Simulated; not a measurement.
# Ca2V: one candidate structure

Where does Ca2V go from the start given, rutile type (P4_2/mnm, No. 136)?

Program: an electronic-structure code. Level of theory: DFT PBE, scalar-relativistic, plane waves, PAW. These are calculated values, not measurements.

### Step 1. The starting structure

Symmetry: P4_2/mnm, No. 136, tetragonal system. The conventional cell has a = 6.117 Å, b = 6.117 Å, c = 3.940 Å, α = 90.00°, β = 90.00°, γ = 90.00°. Around Ca (site symmetry m2m) lie 3 V at 2.59 to 2.65 Å. V (site symmetry mmm) has 6 Ca at 2.59 to 2.65 Å as nearest neighbours.

Structure file:

```cif
data_structure
_symmetry_space_group_name_H-M 'P4_2/mnm'
_symmetry_Int_Tables_number 136
_cell_length_a 6.1166
_cell_length_b 6.1166
_cell_length_c 3.9397
_cell_angle_alpha 90.000
_cell_angle_beta 90.000
_cell_angle_gamma 90.000
_cell_volume 147.40
loop_
_atom_site_label
_atom_site_type_symbol
_atom_site_symmetry_multiplicity
_atom_site_Wyckoff_symbol
_atom_site_fract_x
_atom_site_fract_y
_atom_site_fract_z
_atom_site_occupancy
Ca1 Ca 4 f 0.30600 0.30600 0.00000 1
V1 V 2 a 0.00000 0.00000 0.00000 1
```

### Step 2. A first look at the start

input.yaml reads:

```yaml
crystal:
  lattice:
    - [6.1166041675, 0.0, 0.0]
    - [0.0, 6.1166041675, 0.0]
    - [0.0, 0.0, 3.9397108689]
  atoms:
    - { symbol: Ca, position: [0.306, 0.306, 0.0] }
    - { symbol: Ca, position: [0.194, 0.806, 0.5] }
    - { symbol: Ca, position: [0.694, 0.694, 0.0] }
    - { symbol: Ca, position: [0.806, 0.194, 0.5] }
    - { symbol: V, position: [0.0, 0.0, 0.0], spin: 2.0 }
    - { symbol: V, position: [0.5, 0.5, 0.5], spin: 2.0 }
basis:
  ecutwfc: 420
kpoints:
  mp_grid: { grid: [4, 4, 4] }
hamiltonian:
  xc: pbe
scf:
  occupations: { method: gaussian, width: 0.1 }
  lower_state_search: "off"
output:
  forces: true
  stress: true
  eigenvalues: true
  populations: true
magnetization:
  spin_polarized: true
```

Launch:

```sh
> dft run input.yaml --threads 1 --pin off --max-ram 2560MiB --backend cpu --events-out ev --progress --plain --runs-dir out
```

The program printed, cut to the lines that bear on the results:

```text
[...]
SCF converged after 14 iterations
Magnetization: 7.7011 μB (36.8505 up, 29.1495 down)
Absolute magnetization: 8.1104 μB (∫|ρ↑−ρ↓|, with the PAW one-centre terms)
Spin contamination: 0.2667 ħ² per cell (⟨S²⟩ above its minimum at these occupations)
Per-site moments (μB) at R_I (Å): [(0.1554160738664027, 1.067448481404142), (0.15541607386640233, 1.0674484814041418), (0.15541607386640255, 1.0674484814041418), (0.1554160738664023, 1.0674484814041418), (2.6765023790576534, 1.0674484814041418), (2.6765023790576543, 1.0674484814041418)]
Free energy (F): -13083.103342 eV
[...]
E sigma→0 (E₀):  -13083.089768 eV
Entropy (-TS):   -0.027148 eV (-4.525 meV/atom)
Fermi energy:    8.735427 eV
[...]
--- Forces (eV/Å), atoms counted from 1 ---
  atom   1  Ca    -0.79730775    -0.79730775     0.00000000
  atom   2  Ca     0.79730775    -0.79730775    -0.00000000
  atom   3  Ca     0.79730775     0.79730775    -0.00000000
  atom   4  Ca    -0.79730775     0.79730775     0.00000000
  atom   5  V      0.00000000    -0.00000000     0.00000000
  atom   6  V     -0.00000000     0.00000000    -0.00000000
[...]
--- Stress (GPa, compression-positive) ---
       15.233711       0.000000       0.000000
        0.000000      15.233711       0.000000
        0.000000       0.000000      17.121353
  P = ⅓ Tr σ = 15.8629 GPa (158.629 kbar)
--- Band table (eV; the first three rows and the last of 36) ---
[...]
--- Löwdin populations: 6 sites ---
  site symbol       q [e]    m [muB]
     0     Ca      9.0172    -0.0253
     1     Ca      9.0172    -0.0253
     2     Ca      9.0172    -0.0253
     3     Ca      9.0172    -0.0253
     4      V     13.6393     3.6964
     5      V     13.6393     3.6964
  spilling = 0.040189 (of n_electrons = 66.000000)
```

It took 28 s on 1 thread of Arm Neoverse V1, shared host; peak memory 0.48 GiB.

Site by site:

```
atom  moment in the atom's sphere (μB)  Löwdin electrons
 Ca1                              0.16              9.02
 Ca2                              0.16              9.02
 Ca3                              0.16              9.02
 Ca4                              0.16              9.02
  V5                              2.68             13.64
  V6                              2.68             13.64
```

The Löwdin counts miss 2.65 of the 66 electrons, which the atomic orbitals do not span, so they are no charges.

The probe gives pressure 15.9 GPa, largest force 1.13 eV/Å, gap on this mesh none (metal). With stress or forces this large, a rough relaxation on a coarse mesh goes ahead of the careful one.

### Step 3. A loose first relaxation

input.yaml reads:

```yaml
crystal:
  lattice:
    - [6.1166041675, 0.0, 0.0]
    - [0.0, 6.1166041675, 0.0]
    - [0.0, 0.0, 3.9397108689]
  atoms:
    - { symbol: Ca, position: [0.306, 0.306, 0.0], spin: 0.17 }
    - { symbol: Ca, position: [0.194, 0.806, 0.5], spin: 0.17 }
    - { symbol: Ca, position: [0.694, 0.694, 0.0], spin: 0.17 }
    - { symbol: Ca, position: [0.806, 0.194, 0.5], spin: 0.17 }
    - { symbol: V, position: [0.0, 0.0, 0.0], spin: 2.94 }
    - { symbol: V, position: [0.5, 0.5, 0.5], spin: 2.94 }
basis:
  ecutwfc: 420
kpoints:
  mp_grid: { grid: [4, 4, 4] }
hamiltonian:
  xc: pbe
scf:
  occupations: { method: gaussian, width: 0.1 }
  lower_state_search: "off"
output:
  forces: true
  stress: true
  eigenvalues: true
  populations: true
magnetization:
  spin_polarized: true
relax:
  adjacent_minimum: "off"
  f_tol: 0.04
  max_steps: 70
  cell: { stress_tol: 0.4 }
```

Launch:

```sh
> dft run input.yaml --threads 1 --pin off --max-ram 2560MiB --backend cpu --events-out ev --progress --plain --runs-dir out
```

The program printed:

```text
Warning: RAYON_NUM_THREADS=1 ignored (pool sized by the plan → 1); use --threads N
Engine: dft, aarch64-unknown-linux-gnu
Pseudopotentials: kind: paw
Pseudopotential: Ca, paw, valence charge 10, recommended cutoff 420 eV (normal), Ca.paw
Pseudopotential: V, paw, valence charge 13, recommended cutoff 420 eV (normal), V.paw
Functional definition: PBE
  parameter kappa = 0.804
  parameter beta = 0.06672455060314922
  exchange = pbe_x(kappa = kappa, mu = beta*pi^2/3)
  correlation = pbe_c(beta = beta)
Crystal: 6 atoms, lattice volume = 147.396 Å³
Basis set: ecut = 420 eV, 2905 PW (Γ), exchange–correlation on 90×90×54 points (8 copies of the dense FFT grid, shifted against one another)
Bands: 44, of which v1, the nominal top of the filled ones, is band 33 counted from 1 (32 counted from 0)
Symmetry: 16 space group operations
Space group: P42/mnm (ITA 136), of the structure as read, at distance tolerance 5.3e-5 Å
Magnetic group: BNS 136.495 (UNI 1155), of the structure as read, at distance tolerance 5.3e-5 Å
k-points: 18 of 64
Non-local potential: Ca, projectors of the file, l = 0: 3, l = 1: 2, l = 2: 2
Non-local potential: V, projectors of the file, l = 0: 3, l = 1: 2, l = 2: 3, l = 3: 1
PAW form: soft (Blöchl's): semilocal exchange-correlation on the pseudo side does not see the compensation charge
PAW one-centre angular grid: Ca, 110 points (default); XC on 64 Gauss nodes
PAW one-centre angular grid: V, 590 points (default); XC on 64 Gauss nodes
Initial density: superposition of atomic densities (chi_scale 0.1, normalization cell, long waves kept (reshape's long-wave potential 0.00 eV rms))
Starting moments: Σ|m| = 6.56 μB on 6 of 6 sites
Initial wavefunctions: pseudopotential atomic-orbital guess
Functional: x = pbe(κ = 0.804, μ = 0.2195149727645171), c = pbe(β = 0.06672455060314922)
SCF iter   1: F=—  HF=-13084.572199 eV  |F-HF|=—  |Δ(HF+E_count)|=         —  Δρ=4.43e-2 (↑4.43e-2 ↓3.96e-2)  dr2=1.70e1  dr2_m=3.79e-1  M=7.279 μB ∫|m|=7.493 μB  β_m=0.30  ethr=3.10e-3  ⟨swp⟩=8.5  Hψ=6898  notcnv=0
preconditioner: auto → Kerker (q_TF=auto, 2.386 Å⁻¹)  [metal: Δε(μ)=0.017 eV  Ē_g=2.877 eV  σ=0.100 eV  W_gap=0.09  n_scr=38 (ndim 8)  ℏωp=13.0 eV  f_vac=0.000  D(μ)=7.02/eV (n_scr^D=66)]
spin=Collinear: Kerker preconditioning applied to the charge; magnetization (m = ρ↑ − ρ↓) channel mixes plain (no charge-response kernel on spin).
SCF iter   2: F=—  HF=-13083.306616 eV  |F-HF|=—  |Δ(HF+E_count)|=    1.27e0  Δρ=3.08e-2 (↑3.08e-2 ↓1.77e-2)  dr2=2.19e0  dr2_m=6.09e-1  M=7.065 μB ∫|m|=7.211 μB  β_m=0.30  ethr=3.10e-3  ⟨swp⟩=2.9  Hψ=3424  notcnv=0  defer=96
SCF iter   3: F=—  HF=-13083.208075 eV  |F-HF|=—  |Δ(HF+E_count)|=   9.85e-2  Δρ=1.72e-2 (↑1.72e-2 ↓1.42e-2)  dr2=1.68e0  dr2_m=2.21e-1  M=7.273 μB ∫|m|=7.483 μB  β_m=0.30  ethr=3.10e-3  ⟨swp⟩=2.0  Hψ=1868  notcnv=0  defer=95
SCF iter   4: F=—  HF=-13082.881802 eV  |F-HF|=—  |Δ(HF+E_count)|=   3.26e-1  Δρ=1.45e-2 (↑1.45e-2 ↓9.81e-3)  dr2=1.14e-1  dr2_m=1.83e-1  M=7.174 μB ∫|m|=7.447 μB  β_m=0.30  ethr=2.55e-3  ⟨swp⟩=2.8  Hψ=2525  notcnv=0  defer=95
SCF iter   5: F=—  HF=-13082.962091 eV  |F-HF|=—  |Δ(HF+E_count)|=   8.03e-2  Δρ=8.14e-3 (↑8.14e-3 ↓7.52e-3)  dr2=2.33e-2  dr2_m=7.88e-2  M=7.312 μB ∫|m|=7.610 μB  β_m=1.00  ethr=1.73e-4  ⟨swp⟩=2.7  Hψ=2716  notcnv=0  defer=98
SCF iter   6: F=—  HF=-13083.090555 eV  |F-HF|=—  |Δ(HF+E_count)|=   1.28e-1  Δρ=2.09e-3 (↑2.09e-3 ↓1.92e-3)  dr2=3.19e-3  dr2_m=4.44e-3  M=7.578 μB ∫|m|=7.947 μB  β_m=1.00  ethr=3.53e-5  ⟨swp⟩=2.0  Hψ=2968  notcnv=0  defer=98
SCF iter   7: F=—  HF=-13083.101940 eV  |F-HF|=—  |Δ(HF+E_count)|=   1.14e-2  Δρ=7.57e-4 (↑7.38e-4 ↓7.57e-4)  dr2=1.45e-3  dr2_m=4.32e-4  M=7.668 μB ∫|m|=8.062 μB  β_m=1.00  ethr=4.83e-6  ⟨swp⟩=2.0  Hψ=2495  notcnv=0  defer=98
SCF iter   8: F=—  HF=-13083.103377 eV  |F-HF|=—  |Δ(HF+E_count)|=   1.44e-3  Δρ=5.70e-4 (↑5.70e-4 ↓3.21e-4)  dr2=5.53e-4  dr2_m=1.96e-4  M=7.703 μB ∫|m|=8.109 μB  β_m=0.30  ethr=2.19e-6  ⟨swp⟩=2.0  Hψ=2723  notcnv=0  defer=96
Mixer restart at iter 8: flushing history
spin-set hold released at iteration 8 (site moments contracting): the magnetisation degrees of freedom join the quasi-Newton model from the next iteration; the mixer history was flushed
SCF iter   9: F=—  HF=-13083.103186 eV  |F-HF|=—  |Δ(HF+E_count)|=   1.91e-4  Δρ=2.34e-4 (↑2.03e-4 ↓2.34e-4)  dr2=9.22e-5  dr2_m=3.84e-5  M=7.700 μB ∫|m|=8.106 μB  β_m=0.65  ethr=8.38e-7  ⟨swp⟩=2.0  Hψ=1735  notcnv=0  defer=96
SCF iter  10: F=—  HF=-13083.103497 eV  |F-HF|=—  |Δ(HF+E_count)|=   3.11e-4  Δρ=6.61e-4 (↑6.61e-4 ↓2.64e-4)  dr2=1.48e-3  dr2_m=6.26e-5  M=7.704 μB ∫|m|=8.112 μB  β_m=0.52  ethr=1.40e-7  ⟨swp⟩=2.8  Hψ=2868  notcnv=0  defer=96
SCF iter  11: F=—  HF=-13083.103332 eV  |F-HF|=—  |Δ(HF+E_count)|=   1.64e-4  Δρ=2.29e-4 (↑2.29e-4 ↓9.03e-5)  dr2=5.81e-5  dr2_m=3.18e-5  M=7.699 μB ∫|m|=8.105 μB  β_m=0.76  ethr=1.40e-7  ⟨swp⟩=2.4  Hψ=2763  notcnv=0  defer=96
SCF iter  12: F=—  HF=-13083.103341 eV  |F-HF|=—  |Δ(HF+E_count)|=   8.63e-6  Δρ=4.43e-5 (↑4.43e-5 ↓2.40e-5)  dr2=3.34e-6  dr2_m=1.26e-6  M=7.700 μB ∫|m|=8.107 μB  β_m=0.88  ethr=8.80e-8  ⟨swp⟩=2.0  Hψ=1792  notcnv=0  defer=96
SCF iter  13: F=—  HF=-13083.103342 eV  |F-HF|=—  |Δ(HF+E_count)|=   1.27e-6  Δρ=1.51e-5 (↑1.51e-5 ↓7.12e-6)  dr2=8.14e-7  dr2_m=5.92e-8  M=7.701 μB ∫|m|=8.107 μB  β_m=0.94  ethr=5.06e-9  ⟨swp⟩=2.0  Hψ=2086  notcnv=0  defer=96
SCF iter  14: F=-13083.103342 eV  HF=-13083.103342 eV  |F-HF|=5.96e-9  |Δ(HF+E_count)|=   3.28e-9  Δρ=1.44e-6 (↑1.42e-6 ↓1.44e-6)  dr2=2.12e-8  dr2_m=6.48e-10  M=7.701 μB ∫|m|=8.107 μB  ethr=1.52e-10  ⟨swp⟩=9.0  Hψ=6494  notcnv=0
SCF 1 converged in 14 iterations: F = -13083.103342 eV  dr2 = 2.12e-8
relax step   1: F+E_penalty+E_count = -13083.10334239 eV  Δ(F+E_penalty+E_count) = +0.000e0 eV  max|allowed force component| = 7.973e-1 eV/Å  Δτ_max = 0.0000 Å  P = +15.863 GPa  Ω = 147.396 Å³  (14 SCF iters, dr2 threshold 1.00e-7 eV, accepted)
[... from here on, the SCF cycles and remarks between the steps are left out ...]
relax step   2: F+E_penalty+E_count = -13084.96169863 eV  Δ(F+E_penalty+E_count) = -1.858e0 eV  max|allowed force component| = 3.332e-1 eV/Å  Δτ_max = 0.0694 Å  P = +9.107 GPa  Ω = 168.944 Å³  energy of the carried Pulay correction = -2.293e-3 eV  (11 SCF iters, dr2 threshold 6.00e-7 eV, accepted)
relax step   3: F+E_penalty+E_count = -13085.93455919 eV  Δ(F+E_penalty+E_count) = -9.729e-1 eV  max|allowed force component| = 1.653e-1 eV/Å  Δτ_max = 0.0432 Å  P = +4.767 GPa  Ω = 189.683 Å³  energy of the carried Pulay correction = -4.226e-3 eV  (9 SCF iters, dr2 threshold 6.00e-7 eV, accepted)
relax step   4: F+E_penalty+E_count = -13086.41597462 eV  Δ(F+E_penalty+E_count) = -4.814e-1 eV  max|allowed force component| = 6.004e-2 eV/Å  Δτ_max = 0.0487 Å  P = +1.679 GPa  Ω = 207.990 Å³  energy of the carried Pulay correction = -5.747e-3 eV  (9 SCF iters, dr2 threshold 6.00e-7 eV, accepted)
relax step   5: F+E_penalty+E_count = -13086.64285497 eV  Δ(F+E_penalty+E_count) = -2.269e-1 eV  max|allowed force component| = 1.311e-2 eV/Å  Δτ_max = 0.0683 Å  P = -0.425 GPa  Ω = 218.262 Å³  energy of the carried Pulay correction = -6.536e-3 eV  (9 SCF iters, dr2 threshold 6.00e-7 eV, accepted)
relax step   6: F+E_penalty+E_count = -13086.73631221 eV  Δ(F+E_penalty+E_count) = -9.346e-2 eV  max|allowed force component| = 2.444e-2 eV/Å  Δτ_max = 0.0440 Å  P = -0.877 GPa  Ω = 216.070 Å³  energy of the carried Pulay correction = -6.372e-3 eV  (8 SCF iters, dr2 threshold 6.00e-7 eV, accepted)
relax step   7: F+E_penalty+E_count = -13086.76353385 eV  Δ(F+E_penalty+E_count) = -2.722e-2 eV  max|allowed force component| = 1.237e-2 eV/Å  Δτ_max = 0.0074 Å  P = -0.212 GPa  Ω = 210.991 Å³  energy of the carried Pulay correction = -5.982e-3 eV  (9 SCF iters, dr2 threshold 6.00e-7 eV, accepted)
relax step   8: F+E_penalty+E_count = -13086.77365051 eV  Δ(F+E_penalty+E_count) = -1.012e-2 eV  max|allowed force component| = 2.437e-2 eV/Å  Δτ_max = 0.0223 Å  P = -0.202 GPa  Ω = 207.221 Å³  energy of the carried Pulay correction = -5.687e-3 eV  (9 SCF iters, dr2 threshold 6.00e-7 eV, accepted)
relax step   9: F+E_penalty+E_count = -13087.08935640 eV  Δ(F+E_penalty+E_count) = -3.157e-1 eV  max|allowed force component| = 4.089e-2 eV/Å  Δτ_max = 0.0000 Å  P = +1.771 GPa  Ω = 207.221 Å³  stress off target by 2.75e0 GPa  SCF on the basis re-selected at this cell (its energy is not comparable with the rows above)  (13 SCF iters)
relax step  10: F+E_penalty+E_count = -13087.25281747 eV  Δ(F+E_penalty+E_count) = -1.635e-1 eV  max|allowed force component| = 4.771e-2 eV/Å  Δτ_max = 0.0291 Å  P = +1.026 GPa  Ω = 210.787 Å³  energy of the carried Pulay correction = -3.204e-4 eV  (10 SCF iters, dr2 threshold 6.00e-7 eV, accepted)
relax step  11: F+E_penalty+E_count = -13087.29472103 eV  Δ(F+E_penalty+E_count) = -4.190e-2 eV  max|allowed force component| = 9.011e-3 eV/Å  Δτ_max = 0.0136 Å  P = +0.118 GPa  Ω = 221.243 Å³  energy of the carried Pulay correction = -1.601e-3 eV  (8 SCF iters, dr2 threshold 6.00e-7 eV, accepted)
relax step  12: F+E_penalty+E_count = -13087.29648685 eV  Δ(F+E_penalty+E_count) = -1.766e-3 eV  max|allowed force component| = 9.121e-3 eV/Å  Δτ_max = 0.0000 Å  P = +0.118 GPa  Ω = 221.243 Å³  stress off target by 2.27e-1 GPa  SCF on the basis re-selected at this cell (its energy is not comparable with the rows above)  (7 SCF iters)
basis re-selected at this cell: Δ(F+E_penalty+E_count) = -1.766e-3 eV, ΔP = +0.000 GPa vs the last step (what re-selecting the basis moved, of the pressure what is left beyond the Pulay correction that the steps carried, after the strain that the cell walked since its last selection, with what the two solves' SCF thresholds leave and, on support functions, any second-order correction that the steps lacked; it is no measure of the basis error at this ecutwfc). The dense FFT grid was sized anew with the basis: this SCF ran on 54×54×24 points, the steps before it on 54×54×25, so part of this shift can come from that change (see relax.cell in the input reference). This SCF's stress stands 2.27e-1 GPa from its target on what of the cell is left free (relax.cell.stress_tol is 4.00e-1 GPa) and its largest allowed force component is 9.12e-3 eV/Å (relax.f_tol is 4.00e-2 eV/Å): within both
SCF converged after 7 iterations
Magnetization: 8.5334 μB (37.2667 up, 28.7333 down)
Absolute magnetization: 8.7813 μB (∫|ρ↑−ρ↓|, with the PAW one-centre terms)
Spin contamination: 0.2253 ħ² per cell (⟨S²⟩ above its minimum at these occupations)
Per-site moments (μB) at R_I (Å): [(0.13185378574055115, 1.2373341774185007), (0.13185378574055087, 1.2373341774185012), (0.13185378574055132, 1.2373341774185016), (0.1318537857405515, 1.2373341774185012), (3.058415259068739, 1.2373341774185007), (3.058415259068736, 1.2373341774185012)]
Free energy (F): -13087.296487 eV
Harris-Foulkes:  -13087.296487 eV  (|F-HF|=4.40e-10)
Internal energy: -13087.263835 eV  (E = F + TS)
E sigma→0 (E₀):  -13087.280161 eV
Entropy (-TS):   -0.032652 eV (-5.442 meV/atom)
Fermi energy:    5.276500 eV
--- Per-component energies (eV) ---
  E_band       = -1244.678817
  E_kinetic    = 1772.224732
  E_local      = -7187.537036  (includes V_loc(G=0)·N_el)
  E_nonlocal   = 179.151322
  E_hartree    = 2830.149515
  E_xc         = -799.791694
  E_vxc        = -1002.007096  (∫ρ·V_xc dr)
  E_paw        = -5667.584206  (= ΣΔE_a)
  E_vpaw       = -666.809512  (= ΣTr[D̂ρ^β])
  E_aug_tail   = 0.000517  (compensation charges beyond the density's cutoff)
  E_ewald      = -4213.876985
  E_smearing   = -0.032652  (= −TS)
  E_closure    = 0.000000  (closes the sum)
  Σ components = -13087.296487   (vs F -13087.296487, Δ=0.00e0)
--- Forces (eV/Å), atoms counted from 1 ---
  atom   1  Ca     0.00912107     0.00912107     0.00000000
  atom   2  Ca    -0.00912107     0.00912107    -0.00000000
  atom   3  Ca    -0.00912107    -0.00912107    -0.00000000
  atom   4  Ca     0.00912107    -0.00912107     0.00000000
  atom   5  V      0.00000000    -0.00000000     0.00000000
  atom   6  V      0.00000000    -0.00000000     0.00000000
  max |Σ_I F_I| component: 3.47e-18 eV/Å
--- Stress (GPa, compression-positive) ---
        0.227075       0.000000       0.000000
        0.000000       0.227075      -0.000000
        0.000000      -0.000000      -0.099957
  P = ⅓ Tr σ = 0.1181 GPa (1.181 kbar)
--- Band table (eV; the first three rows and the last of 36) ---
  k-point 0 ↑: bands = ["-59.3971", "-59.3971", "-36.2696", "-36.2687", "-36.2687", "-36.2653", "-33.3297", "-33.3297", "-33.2727", "-33.2726", "-33.2589", "-33.2589", "-17.3215", "-17.3060", "-17.3060", "-17.2933", "-17.2779", "-17.2521", "-17.2521", "-17.2438", "-17.1994", "-17.1953", "-17.1953", "-17.1898", "0.7794", "2.4438", "3.4061", "3.4061", "3.9441", "4.0003", "4.1000", "4.1767", "4.2416", "4.5294", "4.9380", "4.9380", "5.4354", "5.4354", "5.6203", "5.6862", "5.6862", "6.1968", "6.7958", "7.2611"]
[... 3 lines left out ...]
--- Relaxed structure (10 steps of the walk, 10 accepted, 2 SCFs on fresh bases) ---
  F+E_penalty+E_count = -13087.29648685 eV   max|allowed force component| = 9.121e-3 eV/Å   (the final SCF, on the basis selected at the relaxed cell)
  cell:  # Å, volume = 221.2425 Å³
    - [7.8806261361846, 2.0070814802869012e-33, -1.2600010302253906e-32]
    - [-9.589389294704083e-33, 7.8806261361846, 2.4530995870173238e-33]
    - [-4.3810300171588876e-33, 1.5800439003095344e-33, 3.5624369196206818]
  atoms:
    - { symbol: Ca, position: [0.26914563057882773, 0.26914563057882773, -1.2090286425583158e-33] }
    - { symbol: Ca, position: [0.2308543694211723, 0.769145630578828, 0.5] }
    - { symbol: Ca, position: [0.7308543694211721, 0.7308543694211721, -7.150222272361927e-34] }
    - { symbol: Ca, position: [0.769145630578828, 0.2308543694211723, 0.5] }
    - { symbol: V, position: [-1.7489216470848756e-18, -4.7268152623917155e-20, -3.624209084573747e-34] }
    - { symbol: V, position: [0.5, 0.5, 0.5] }
--- Löwdin populations: 6 sites ---
  site symbol       q [e]    m [muB]
     0     Ca      9.2026     0.0028
     1     Ca      9.2026     0.0028
     2     Ca      9.2026     0.0028
     3     Ca      9.2026     0.0028
     4      V     13.4003     3.8188
     5      V     13.4003     3.8188
  spilling = 0.036197 (of n_electrons = 66.000000)
```

Run time: 5.6 min. Hardware: 1 thread of Arm Neoverse V1, shared host; peak memory 0.61 GiB.

Relaxation path:

| step | energy from step 1 (eV/cell) | largest force component (eV/Å) | pressure (GPa) | volume (Å³) |
| --- | --- | --- | --- | --- |
| 1 | 0.0000 | 0.7973 | 15.86 | 147.40 |
| 2 | -1.8584 | 0.3332 | 9.11 | 168.94 |
| 3 | -2.8312 | 0.1653 | 4.77 | 189.68 |
| 4 | -3.3126 | 0.0600 | 1.68 | 207.99 |
| 5 | -3.5395 | 0.0131 | -0.43 | 218.26 |
| 6 | -3.6330 | 0.0244 | -0.88 | 216.07 |
| 7 | -3.6602 | 0.0124 | -0.21 | 210.99 |
| 8 | -3.6703 | 0.0244 | -0.20 | 207.22 |
| 9 | -3.9860 | 0.0409 | 1.77 | 207.22 |
| 10 | -4.1495 | 0.0477 | 1.03 | 210.79 |
| 11 | -4.1914 | 0.0090 | 0.12 | 221.24 |
| 12 | -4.1931 | 0.0091 | 0.12 | 221.24 |

Step 1 is the start. Steps 9, 12 each repeat the geometry before them on a plane-wave basis chosen anew, so the energy can jump there without any move.

|  | before | after | change |
| --- | --- | --- | --- |
| a (Å) | 6.117 | 7.881 | +28.8 % |
| b (Å) | 6.117 | 7.881 | +28.8 % |
| c (Å) | 3.940 | 3.562 | -9.6 % |
| volume (Å³/atom) | 24.57 | 36.87 | +50.1 % |
| shortest distance (Å) | 2.588 | 3.000 | +15.9 % |
| space group (0.01 Å) | P4_2/mnm | P4_2/mnm | same |

The run keeps the 16 symmetry operations of the start, so it could not have lowered the symmetry.

Site by site:

```
atom  moment in the atom's sphere (μB)  Löwdin electrons
 Ca1                              0.13              9.20
 Ca2                              0.13              9.20
 Ca3                              0.13              9.20
 Ca4                              0.13              9.20
  V5                              3.06             13.40
  V6                              3.06             13.40
```

The Löwdin counts miss 2.39 of the 66 electrons, which the atomic orbitals do not span, so they are no charges.

[end of part 1 of 2]
